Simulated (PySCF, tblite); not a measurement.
# C₃H₁₃FOSi, ions with solvent as drawn: infrared bands, NMR shifts and interaction energy, part 3 of 4

tblite 0.8.0 and PySCF 2.14.0. Atoms count from 0, parts from 1. The steps go on from the part before.

## Step 6: Interaction energy: M06-2X-D3(0)/def2-SVPD

What the job is given:

```
{"job": {"kind": "inter", "xc": "M06-2X", "basis": "def2-SVPD", "disp": "d3zero"}, "charge": 0, "multiplicity": 1, "parts": [{"atoms": "0-12", "charge": 1, "multiplicity": 1}, {"atoms": "13-16", "charge": -1, "multiplicity": 1}, {"atoms": "17-18", "charge": 0, "multiplicity": 1}]}
C      1.585382    -0.033014    -0.313332
O      0.296754     0.004175     0.414282
C     -0.321730     1.301094     0.401170
C     -0.591485    -0.995155    -0.091156
H      2.198301     0.721328     0.179475
H      1.402188     0.304117    -1.339206
H      1.783771    -2.429136    -1.289480
H      0.395056     2.012317     0.809360
H     -1.210825     1.278795     1.032876
H     -0.592091     1.599912    -0.615515
H     -0.833312    -0.811281    -1.141364
H     -1.500322    -0.994364     0.510950
H     -0.080193    -1.950641    -0.001533
Si     2.651393    -1.935120    -0.203083
H      3.811996    -1.123687    -0.574072
H      3.442471    -3.278646    -0.084307
H      2.135245    -2.012561     1.178543
F      5.847910    -3.850982     0.413092
H      4.951146    -3.583211     0.220489
```

Level: M06-2X-D3(0)/def2-SVPD interaction energy, counterpoise and uncorrected, gas phase.

Output:

```text
part 1, own basis, geometry of the cluster
coarse grid: 42968 points
cycle   1  E = -194.1372457982  dE =  6.817e-01  |g| = 3.593e-01  |ddm| = 4.601e+00
cycle   2  E = -194.1274882648  dE =  9.758e-03  |g| = 3.904e-01  |ddm| = 1.106e+00
cycle   3  E = -194.1627836741  dE = -3.530e-02  |g| = 1.963e-01  |ddm| = 6.737e-01
cycle   4  E = -194.1777667904  dE = -1.498e-02  |g| = 3.857e-02  |ddm| = 2.943e-01
cycle   5  E = -194.1783154312  dE = -5.486e-04  |g| = 1.084e-02  |ddm| = 6.004e-02
cycle   6  E = -194.1783400124  dE = -2.458e-05  |g| = 3.594e-03  |ddm| = 1.696e-02
cycle   7  E = -194.1783418203  dE = -1.808e-06  |g| = 1.431e-03  |ddm| = 5.146e-03
final grid: 93184 points
cycle   8  E = -194.1782653744  dE = -4.926e-07  |g| = 3.039e-03  |ddm| = 3.054e-02
cycle   9  E = -194.1782489414  dE =  1.643e-05  |g| = 7.206e-03  |ddm| = 1.255e-02
cycle  10  E = -194.1782691391  dE = -2.020e-05  |g| = 2.250e-04  |ddm| = 8.129e-03
cycle  11  E = -194.1782691507  dE = -1.161e-08  |g| = 1.012e-04  |ddm| = 4.140e-04
cycle  12  E = -194.1782691528  dE = -2.093e-09  |g| = 3.695e-05  |ddm| = 1.815e-04
cycle  13  E = -194.1782691532  dE = -4.231e-10  |g| = 6.420e-06  |ddm| = 5.418e-05
converged SCF energy = -194.1782691532

part 2, own basis, geometry of the cluster
coarse grid: 13832 points
cycle   1  E = -291.1105487528  dE = -2.523e-01  |g| = 1.717e-01  |ddm| = 1.556e+00
cycle   2  E = -291.1257231234  dE = -1.517e-02  |g| = 9.675e-02  |ddm| = 2.386e+00
cycle   3  E = -291.1295157571  dE = -3.793e-03  |g| = 7.402e-03  |ddm| = 4.142e-01
cycle   4  E = -291.1295802238  dE = -6.447e-05  |g| = 2.167e-03  |ddm| = 2.091e-01
cycle   5  E = -291.1295865060  dE = -6.282e-06  |g| = 6.817e-04  |ddm| = 6.212e-02
final grid: 28048 points
cycle   6  E = -291.1296667832  dE = -1.615e-06  |g| = 4.531e-04  |ddm| = 2.009e-02
cycle   7  E = -291.1296669815  dE = -1.983e-07  |g| = 2.107e-04  |ddm| = 8.192e-03
cycle   8  E = -291.1296670213  dE = -3.983e-08  |g| = 6.884e-05  |ddm| = 3.651e-03
cycle   9  E = -291.1296670328  dE = -1.148e-08  |g| = 1.059e-05  |ddm| = 3.433e-03
cycle  10  E = -291.1296670331  dE = -2.487e-10  |g| = 3.028e-06  |ddm| = 5.227e-04
converged SCF energy = -291.1296670331

part 3, own basis, geometry of the cluster
coarse grid: 7776 points
cycle   1  E = -100.3047606991  dE = -1.167e-01  |g| = 4.062e-01  |ddm| = 9.282e-01
cycle   2  E = -100.3036070764  dE =  1.154e-03  |g| = 4.521e-01  |ddm| = 4.814e-01
cycle   3  E = -100.3357090095  dE = -3.210e-02  |g| = 2.486e-02  |ddm| = 2.309e-01
cycle   4  E = -100.3358058319  dE = -9.682e-05  |g| = 3.223e-03  |ddm| = 1.557e-02
cycle   5  E = -100.3358088543  dE = -3.022e-06  |g| = 3.975e-04  |ddm| = 3.405e-03
final grid: 16976 points
cycle   6  E = -100.3358668667  dE = -3.337e-07  |g| = 2.199e-04  |ddm| = 1.758e-03
cycle   7  E = -100.3358668786  dE = -1.195e-08  |g| = 1.707e-04  |ddm| = 3.300e-04
cycle   8  E = -100.3358668832  dE = -4.577e-09  |g| = 4.472e-05  |ddm| = 9.894e-05
cycle   9  E = -100.3358668838  dE = -5.499e-10  |g| = 3.835e-06  |ddm| = 5.188e-05
converged SCF energy = -100.3358668838

part 1, own basis, relaxed alone
coarse grid: 42968 points
cycle   1  E = -194.3752044922  dE =  7.465e-01  |g| = 3.316e-01  |ddm| = 4.692e+00
cycle   2  E = -194.3968652454  dE = -2.166e-02  |g| = 2.262e-01  |ddm| = 9.293e-01
cycle   3  E = -194.4085259368  dE = -1.166e-02  |g| = 4.525e-02  |ddm| = 4.280e-01
cycle   4  E = -194.4088110788  dE = -2.851e-04  |g| = 2.872e-02  |ddm| = 9.579e-02
cycle   5  E = -194.4089547047  dE = -1.436e-04  |g| = 2.764e-03  |ddm| = 3.396e-02
cycle   6  E = -194.4089564640  dE = -1.759e-06  |g| = 4.074e-04  |ddm| = 6.476e-03
final grid: 93184 points
cycle   7  E = -194.4089619419  dE = -3.440e-06  |g| = 1.297e-03  |ddm| = 2.181e-02
cycle   8  E = -194.4089618736  dE =  6.829e-08  |g| = 1.532e-03  |ddm| = 3.556e-03
cycle   9  E = -194.4089622771  dE = -4.035e-07  |g| = 8.919e-05  |ddm| = 1.573e-03
cycle  10  E = -194.4089622802  dE = -3.109e-09  |g| = 1.784e-05  |ddm| = 2.742e-04
cycle  11  E = -194.4089622803  dE = -1.189e-10  |g| = 6.643e-06  |ddm| = 4.520e-05
converged SCF energy = -194.4089622803

part 2, own basis, relaxed alone
coarse grid: 13832 points
cycle   1  E = -290.7161745536  dE =  6.230e-01  |g| = 2.636e-01  |ddm| = 2.235e+00
cycle   2  E = -290.7427652300  dE = -2.659e-02  |g| = 1.243e-01  |ddm| = 9.170e-01
cycle   3  E = -290.7478737424  dE = -5.109e-03  |g| = 6.281e-03  |ddm| = 3.159e-01
cycle   4  E = -290.7478958071  dE = -2.206e-05  |g| = 8.748e-04  |ddm| = 1.577e-02
cycle   5  E = -290.7478962326  dE = -4.255e-07  |g| = 1.026e-04  |ddm| = 4.065e-03
final grid: 28048 points
cycle   6  E = -290.7479264253  dE = -7.400e-07  |g| = 2.200e-04  |ddm| = 3.996e-03
cycle   7  E = -290.7479264568  dE = -3.148e-08  |g| = 5.196e-05  |ddm| = 1.322e-03
cycle   8  E = -290.7479264600  dE = -3.294e-09  |g| = 1.922e-05  |ddm| = 8.111e-04
cycle   9  E = -290.7479264606  dE = -5.476e-10  |g| = 5.962e-06  |ddm| = 4.714e-04
converged SCF energy = -290.7479264606

part 3, own basis, relaxed alone
coarse grid: 7776 points
cycle   1  E = -100.3069587258  dE = -1.002e-01  |g| = 4.028e-01  |ddm| = 9.460e-01
cycle   2  E = -100.3068475679  dE =  1.112e-04  |g| = 4.381e-01  |ddm| = 4.709e-01
cycle   3  E = -100.3367638155  dE = -2.992e-02  |g| = 2.479e-02  |ddm| = 2.247e-01
cycle   4  E = -100.3368582604  dE = -9.444e-05  |g| = 2.883e-03  |ddm| = 1.510e-02
cycle   5  E = -100.3368606698  dE = -2.409e-06  |g| = 3.611e-04  |ddm| = 3.088e-03
final grid: 16976 points
cycle   6  E = -100.3370025189  dE = -2.312e-07  |g| = 4.618e-04  |ddm| = 1.717e-03
cycle   7  E = -100.3370025234  dE = -4.505e-09  |g| = 5.059e-04  |ddm| = 6.192e-04
cycle   8  E = -100.3370025627  dE = -3.933e-08  |g| = 2.368e-05  |ddm| = 2.419e-04
cycle   9  E = -100.3370025631  dE = -3.415e-10  |g| = 1.497e-06  |ddm| = 5.270e-05
converged SCF energy = -100.3370025631

cluster
final grid: 138200 points
cycle   1  E = -586.0383582067  dE = -6.702e-01  |g| = 2.641e-01  |ddm| = 6.825e+00
cycle   2  E = -586.0666408191  dE = -2.828e-02  |g| = 1.477e-01  |ddm| = 1.645e+00
cycle   3  E = -586.0734293749  dE = -6.789e-03  |g| = 4.556e-02  |ddm| = 5.025e-01
cycle   4  E = -586.0740413314  dE = -6.120e-04  |g| = 1.636e-02  |ddm| = 1.501e-01
cycle   5  E = -586.0741282666  dE = -8.694e-05  |g| = 5.625e-03  |ddm| = 6.216e-02
cycle   6  E = -586.0741357245  dE = -7.458e-06  |g| = 1.943e-03  |ddm| = 1.582e-02
cycle   7  E = -586.0741368138  dE = -1.089e-06  |g| = 3.550e-04  |ddm| = 6.029e-03
cycle   8  E = -586.0741368858  dE = -7.202e-08  |g| = 9.775e-05  |ddm| = 2.350e-03
cycle   9  E = -586.0741368908  dE = -4.945e-09  |g| = 3.648e-05  |ddm| = 6.650e-04
cycle  10  E = -586.0741368913  dE = -4.834e-10  |g| = 1.097e-05  |ddm| = 1.828e-04
converged SCF energy = -586.0741368913

part 1 in the basis of the cluster
final grid: 138200 points
cycle   1  E = -194.1793657372  dE = -1.099e-03  |g| = 3.891e-03  |ddm| = 1.498e+00
cycle   2  E = -194.1793723178  dE = -6.581e-06  |g| = 9.069e-04  |ddm| = 1.208e-01
cycle   3  E = -194.1793715676  dE =  7.501e-07  |g| = 1.643e-03  |ddm| = 1.208e-02
cycle   4  E = -194.1793726151  dE = -1.047e-06  |g| = 2.505e-04  |ddm| = 2.128e-03
cycle   5  E = -194.1793726345  dE = -1.945e-08  |g| = 5.277e-05  |ddm| = 4.964e-04
cycle   6  E = -194.1793726353  dE = -8.354e-10  |g| = 1.026e-05  |ddm| = 1.148e-04
converged SCF energy = -194.1793726353

part 2 in the basis of the cluster
final grid: 138200 points
cycle   1  E = -291.1370018185  dE = -7.363e-03  |g| = 1.890e-02  |ddm| = 3.597e+00
cycle   2  E = -291.1373415316  dE = -3.397e-04  |g| = 6.183e-03  |ddm| = 9.566e-01
cycle   3  E = -291.1373845521  dE = -4.302e-05  |g| = 3.626e-03  |ddm| = 2.682e-01
cycle   4  E = -291.1373951387  dE = -1.059e-05  |g| = 7.777e-04  |ddm| = 1.099e-01
cycle   5  E = -291.1373961326  dE = -9.938e-07  |g| = 2.188e-04  |ddm| = 3.190e-02
cycle   6  E = -291.1373962097  dE = -7.719e-08  |g| = 6.318e-05  |ddm| = 9.037e-03
cycle   7  E = -291.1373962145  dE = -4.713e-09  |g| = 1.877e-05  |ddm| = 1.763e-03
cycle   8  E = -291.1373962150  dE = -5.109e-10  |g| = 5.258e-06  |ddm| = 6.700e-04
converged SCF energy = -291.1373962150

part 3 in the basis of the cluster
final grid: 138200 points
cycle   1  E = -100.3363929186  dE = -5.263e-04  |g| = 1.729e-03  |ddm| = 4.442e-01
cycle   2  E = -100.3363938795  dE = -9.609e-07  |g| = 5.883e-04  |ddm| = 1.976e-02
cycle   3  E = -100.3363939027  dE = -2.314e-08  |g| = 4.874e-04  |ddm| = 1.684e-03
cycle   4  E = -100.3363939396  dE = -3.693e-08  |g| = 7.844e-06  |ddm| = 4.175e-04
cycle   5  E = -100.3363939396  dE = -1.918e-11  |g| = 1.533e-06  |ddm| = 4.836e-05
converged SCF energy = -100.3363939396

Interaction energy (kcal/mol)
  counterpoise     -264.339
  uncorrected      -270.232
  dispersion part    -0.174
  deformation       -94.095
  binding          -358.433

Decomposition of the uncorrected value (kcal/mol)
  electrostatic    -276.974
  Pauli             449.923
  orbital          -443.007
  dispersion         -0.174

Charge of each part in the cluster: 0.608 -0.589 -0.019
```

It took 3.7 min on 1 thread of Arm Neoverse N1, shared host; peak memory 0.69 GiB.

In short: -264.3 kcal/mol with counterpoise, basis-set superposition error 5.89.

At this geometry H6 has moved to Si13 of another part (1.48 Å), so this energy is mostly that of cutting a chemical bond between strained fragments, not an intermolecular interaction.

## Step 7: Interaction energy: CAM-B3LYP-D3(BJ)/cc-pVDZ

Settings changed since step 6:

```diff
@@ -1,2 +1,2 @@
-{"job": {"kind": "inter", "xc": "M06-2X", "basis": "def2-SVPD", "disp": "d3zero"}, "charge": 0, "multiplicity": 1, "parts": [{"atoms": "0-12", "charge": 1, "multiplicity": 1}, {"atoms": "13-16", "charge": -1, "multiplicity": 1}, {"atoms": "17-18", "charge": 0, "multiplicity": 1}]}
+{"job": {"kind": "inter", "xc": "CAM-B3LYP", "basis": "cc-pVDZ", "disp": "d3bj", "grid": 3}, "charge": 0, "multiplicity": 1, "parts": [{"atoms": "0-12", "charge": 1, "multiplicity": 1}, {"atoms": "13-16", "charge": -1, "multiplicity": 1}, {"atoms": "17-18", "charge": 0, "multiplicity": 1}]}
 C      1.585382    -0.033014    -0.313332
```

With the program's defaults for keys left out, this is: CAM-B3LYP-D3(BJ)/cc-pVDZ interaction energy, counterpoise and uncorrected, gas phase.

Output:

```text
part 1, own basis, geometry of the cluster
coarse grid: 9928 points
cycle   1  E = -194.2754464667  dE =  6.456e-01  |g| = 3.251e-01  |ddm| = 5.801e+00
cycle   2  E = -194.2634967664  dE =  1.195e-02  |g| = 3.576e-01  |ddm| = 1.031e+00
cycle   3  E = -194.2969460675  dE = -3.345e-02  |g| = 1.561e-01  |ddm| = 8.437e-01
cycle   4  E = -194.3059949138  dE = -9.049e-03  |g| = 2.743e-02  |ddm| = 2.922e-01
cycle   5  E = -194.3062284223  dE = -2.335e-04  |g| = 7.161e-03  |ddm| = 5.402e-02
cycle   6  E = -194.3062395030  dE = -1.108e-05  |g| = 2.740e-03  |ddm| = 1.341e-02
cycle   7  E = -194.3062410208  dE = -1.518e-06  |g| = 7.624e-04  |ddm| = 3.886e-03
final grid: 144712 points
cycle   8  E = -194.3178034660  dE = -1.628e-05  |g| = 4.190e-03  |ddm| = 2.808e-02
cycle   9  E = -194.3178028380  dE =  6.280e-07  |g| = 4.798e-03  |ddm| = 1.258e-02
cycle  10  E = -194.3178070309  dE = -4.193e-06  |g| = 7.622e-04  |ddm| = 6.204e-03
cycle  11  E = -194.3178071527  dE = -1.218e-07  |g| = 3.061e-04  |ddm| = 1.630e-03
cycle  12  E = -194.3178071863  dE = -3.357e-08  |g| = 1.361e-04  |ddm| = 7.165e-04
cycle  13  E = -194.3178071918  dE = -5.510e-09  |g| = 2.507e-05  |ddm| = 1.949e-04
cycle  14  E = -194.3178071921  dE = -2.926e-10  |g| = 2.160e-06  |ddm| = 5.155e-05
converged SCF energy = -194.3178071921

part 2, own basis, geometry of the cluster
coarse grid: 3488 points
cycle   1  E = -291.2191297713  dE = -2.561e-01  |g| = 1.821e-01  |ddm| = 2.908e+00
cycle   2  E = -291.2350258987  dE = -1.590e-02  |g| = 8.588e-02  |ddm| = 1.357e+00
cycle   3  E = -291.2378896099  dE = -2.864e-03  |g| = 5.736e-03  |ddm| = 3.426e-01
cycle   4  E = -291.2379157223  dE = -2.611e-05  |g| = 1.485e-03  |ddm| = 2.861e-02
cycle   5  E = -291.2379178080  dE = -2.086e-06  |g| = 4.348e-04  |ddm| = 9.974e-03
final grid: 48608 points
cycle   6  E = -291.2414610641  dE = -9.288e-07  |g| = 4.126e-04  |ddm| = 8.347e-03
cycle   7  E = -291.2414611520  dE = -8.787e-08  |g| = 2.009e-04  |ddm| = 2.286e-03
cycle   8  E = -291.2414611706  dE = -1.869e-08  |g| = 3.053e-05  |ddm| = 8.035e-04
cycle   9  E = -291.2414611724  dE = -1.795e-09  |g| = 4.265e-06  |ddm| = 4.010e-04
cycle  10  E = -291.2414611725  dE = -2.757e-11  |g| = 9.410e-07  |ddm| = 4.691e-05
converged SCF energy = -291.2414611725

part 3, own basis, geometry of the cluster
coarse grid: 1712 points
cycle   1  E = -100.3640658452  dE = -8.098e-02  |g| = 5.416e-01  |ddm| = 1.972e+00
cycle   2  E = -100.3634636152  dE =  6.022e-04  |g| = 5.845e-01  |ddm| = 1.301e+00
cycle   3  E = -100.4131158281  dE = -4.965e-02  |g| = 1.971e-02  |ddm| = 6.105e-01
cycle   4  E = -100.4131641062  dE = -4.828e-05  |g| = 3.422e-03  |ddm| = 1.428e-02
cycle   5  E = -100.4131662447  dE = -2.139e-06  |g| = 3.146e-04  |ddm| = 4.691e-03
final grid: 24072 points
cycle   6  E = -100.4085674614  dE = -1.252e-05  |g| = 1.064e-03  |ddm| = 1.164e-02
cycle   7  E = -100.4085675819  dE = -1.205e-07  |g| = 7.622e-04  |ddm| = 2.035e-03
cycle   8  E = -100.4085676658  dE = -8.394e-08  |g| = 1.955e-04  |ddm| = 9.985e-04
cycle   9  E = -100.4085676718  dE = -5.998e-09  |g| = 1.382e-05  |ddm| = 2.527e-04
cycle  10  E = -100.4085676719  dE = -5.166e-11  |g| = 2.688e-06  |ddm| = 2.242e-05
converged SCF energy = -100.4085676719

part 1, own basis, relaxed alone
coarse grid: 9928 points
cycle   1  E = -194.5147110867  dE =  7.089e-01  |g| = 2.861e-01  |ddm| = 5.908e+00
cycle   2  E = -194.5303362242  dE = -1.563e-02  |g| = 1.718e-01  |ddm| = 7.585e-01
cycle   3  E = -194.5371294405  dE = -6.793e-03  |g| = 2.666e-02  |ddm| = 3.516e-01
cycle   4  E = -194.5373101919  dE = -1.808e-04  |g| = 9.227e-03  |ddm| = 5.698e-02
cycle   5  E = -194.5373228481  dE = -1.266e-05  |g| = 4.449e-03  |ddm| = 1.661e-02
cycle   6  E = -194.5373263707  dE = -3.523e-06  |g| = 3.442e-04  |ddm| = 5.361e-03
final grid: 144712 points
cycle   7  E = -194.5478695408  dE = -1.572e-05  |g| = 3.950e-03  |ddm| = 2.917e-02
cycle   8  E = -194.5478705820  dE = -1.041e-06  |g| = 3.571e-03  |ddm| = 1.313e-02
cycle   9  E = -194.5478732529  dE = -2.671e-06  |g| = 5.060e-04  |ddm| = 5.782e-03
cycle  10  E = -194.5478732987  dE = -4.582e-08  |g| = 1.034e-04  |ddm| = 7.260e-04
cycle  11  E = -194.5478733008  dE = -2.107e-09  |g| = 1.101e-05  |ddm| = 1.396e-04
cycle  12  E = -194.5478733009  dE = -2.433e-11  |g| = 1.251e-06  |ddm| = 1.382e-05
converged SCF energy = -194.5478733009

part 2, own basis, relaxed alone
coarse grid: 3488 points
cycle   1  E = -290.8306576795  dE =  6.098e-01  |g| = 2.591e-01  |ddm| = 4.076e+00
cycle   2  E = -290.8589892966  dE = -2.833e-02  |g| = 1.324e-01  |ddm| = 1.920e+00
cycle   3  E = -290.8648961154  dE = -5.907e-03  |g| = 7.908e-03  |ddm| = 4.415e-01
cycle   4  E = -290.8649333778  dE = -3.726e-05  |g| = 9.360e-04  |ddm| = 4.092e-02
cycle   5  E = -290.8649341355  dE = -7.577e-07  |g| = 1.067e-04  |ddm| = 7.470e-03
final grid: 48608 points
cycle   6  E = -290.8684212129  dE = -1.394e-06  |g| = 2.353e-04  |ddm| = 9.916e-03
cycle   7  E = -290.8684212461  dE = -3.320e-08  |g| = 5.020e-05  |ddm| = 1.317e-03
cycle   8  E = -290.8684212479  dE = -1.828e-09  |g| = 1.471e-05  |ddm| = 3.563e-04
cycle   9  E = -290.8684212480  dE = -1.129e-10  |g| = 2.824e-06  |ddm| = 6.816e-05
converged SCF energy = -290.8684212480

part 3, own basis, relaxed alone
coarse grid: 1712 points
cycle   1  E = -100.3669660353  dE = -6.560e-02  |g| = 5.385e-01  |ddm| = 2.016e+00
cycle   2  E = -100.3677903445  dE = -8.243e-04  |g| = 5.696e-01  |ddm| = 1.291e+00
cycle   3  E = -100.4146159151  dE = -4.683e-02  |g| = 1.950e-02  |ddm| = 5.985e-01
cycle   4  E = -100.4146628494  dE = -4.693e-05  |g| = 3.043e-03  |ddm| = 1.453e-02
cycle   5  E = -100.4146645815  dE = -1.732e-06  |g| = 2.751e-04  |ddm| = 4.412e-03
final grid: 24072 points
cycle   6  E = -100.4094022812  dE = -1.183e-05  |g| = 1.722e-03  |ddm| = 1.353e-02
cycle   7  E = -100.4094023930  dE = -1.118e-07  |g| = 1.553e-03  |ddm| = 3.510e-03
cycle   8  E = -100.4094027454  dE = -3.524e-07  |g| = 1.499e-04  |ddm| = 1.792e-03
cycle   9  E = -100.4094027494  dE = -4.002e-09  |g| = 1.755e-05  |ddm| = 2.209e-04
cycle  10  E = -100.4094027495  dE = -8.055e-11  |g| = 2.683e-06  |ddm| = 2.838e-05
converged SCF energy = -100.4094027495

cluster
final grid: 217384 points
cycle   1  E = -586.3532673107  dE = -6.607e-01  |g| = 2.512e-01  |ddm| = 5.854e+00
cycle   2  E = -586.3833736355  dE = -3.011e-02  |g| = 1.252e-01  |ddm| = 1.220e+00
cycle   3  E = -586.3885708140  dE = -5.197e-03  |g| = 4.953e-02  |ddm| = 3.655e-01
cycle   4  E = -586.3893471983  dE = -7.764e-04  |g| = 1.688e-02  |ddm| = 1.399e-01
cycle   5  E = -586.3894489930  dE = -1.018e-04  |g| = 6.893e-03  |ddm| = 6.015e-02
cycle   6  E = -586.3894599759  dE = -1.098e-05  |g| = 2.007e-03  |ddm| = 1.516e-02
cycle   7  E = -586.3894612242  dE = -1.248e-06  |g| = 3.411e-04  |ddm| = 5.692e-03
cycle   8  E = -586.3894612950  dE = -7.072e-08  |g| = 1.096e-04  |ddm| = 1.623e-03
cycle   9  E = -586.3894613001  dE = -5.130e-09  |g| = 4.948e-05  |ddm| = 3.944e-04
cycle  10  E = -586.3894613009  dE = -7.938e-10  |g| = 1.148e-05  |ddm| = 1.409e-04
converged SCF energy = -586.3894613009

part 1 in the basis of the cluster
final grid: 217384 points
cycle   1  E = -194.3188883221  dE = -1.101e-03  |g| = 5.824e-03  |ddm| = 3.284e-01
cycle   2  E = -194.3189120290  dE = -2.371e-05  |g| = 1.311e-03  |ddm| = 3.571e-02
cycle   3  E = -194.3189128312  dE = -8.022e-07  |g| = 1.260e-03  |ddm| = 6.781e-03
cycle   4  E = -194.3189131524  dE = -3.212e-07  |g| = 3.150e-04  |ddm| = 1.866e-03
cycle   5  E = -194.3189131722  dE = -1.981e-08  |g| = 1.953e-04  |ddm| = 7.552e-04
cycle   6  E = -194.3189131849  dE = -1.262e-08  |g| = 5.157e-05  |ddm| = 3.857e-04
cycle   7  E = -194.3189131858  dE = -9.364e-10  |g| = 1.030e-05  |ddm| = 1.037e-04
converged SCF energy = -194.3189131858

part 2 in the basis of the cluster
final grid: 217384 points
cycle   1  E = -291.2465510405  dE = -5.123e-03  |g| = 1.710e-02  |ddm| = 5.251e-01
cycle   2  E = -291.2470278287  dE = -4.768e-04  |g| = 5.300e-03  |ddm| = 1.365e-01
cycle   3  E = -291.2471033511  dE = -7.552e-05  |g| = 2.467e-03  |ddm| = 4.726e-02
cycle   4  E = -291.2471104006  dE = -7.049e-06  |g| = 4.585e-04  |ddm| = 1.592e-02
cycle   5  E = -291.2471110573  dE = -6.567e-07  |g| = 7.567e-05  |ddm| = 4.646e-03
cycle   6  E = -291.2471110736  dE = -1.626e-08  |g| = 3.112e-05  |ddm| = 5.839e-04
cycle   7  E = -291.2471110748  dE = -1.186e-09  |g| = 6.371e-06  |ddm| = 1.477e-04
cycle   8  E = -291.2471110749  dE = -9.453e-11  |g| = 1.555e-06  |ddm| = 4.880e-05
converged SCF energy = -291.2471110749

part 3 in the basis of the cluster
final grid: 217384 points
cycle   1  E = -100.4110964396  dE = -2.530e-03  |g| = 1.236e-02  |ddm| = 5.077e-01
cycle   2  E = -100.4111490088  dE = -5.257e-05  |g| = 8.142e-03  |ddm| = 6.380e-02
cycle   3  E = -100.4111587884  dE = -9.780e-06  |g| = 2.712e-03  |ddm| = 1.446e-02
cycle   4  E = -100.4111601167  dE = -1.328e-06  |g| = 8.582e-05  |ddm| = 5.485e-03
cycle   5  E = -100.4111601185  dE = -1.845e-09  |g| = 1.853e-05  |ddm| = 1.806e-04
cycle   6  E = -100.4111601186  dE = -8.406e-11  |g| = 1.558e-06  |ddm| = 3.971e-05
converged SCF energy = -100.4111601186

Interaction energy (kcal/mol)
  counterpoise     -261.158
  uncorrected      -267.059
  dispersion part    -2.450
  deformation       -89.398
  binding          -350.556

Decomposition of the uncorrected value (kcal/mol)
  electrostatic    -272.847
  Pauli             445.525
  orbital          -437.286
  dispersion         -2.450

Charge of each part in the cluster: 0.605 -0.581 -0.024
```

Wall time 2.3 min (1 thread of Arm Neoverse N1, shared host); peak memory 0.64 GiB.

In short: -261.2 kcal/mol with counterpoise, basis-set superposition error 5.90.

At this geometry H6 has moved to Si13 of another part (1.48 Å), so this energy is mostly that of cutting a chemical bond between strained fragments, not an intermolecular interaction.

(Continued in part 4 of 4.)
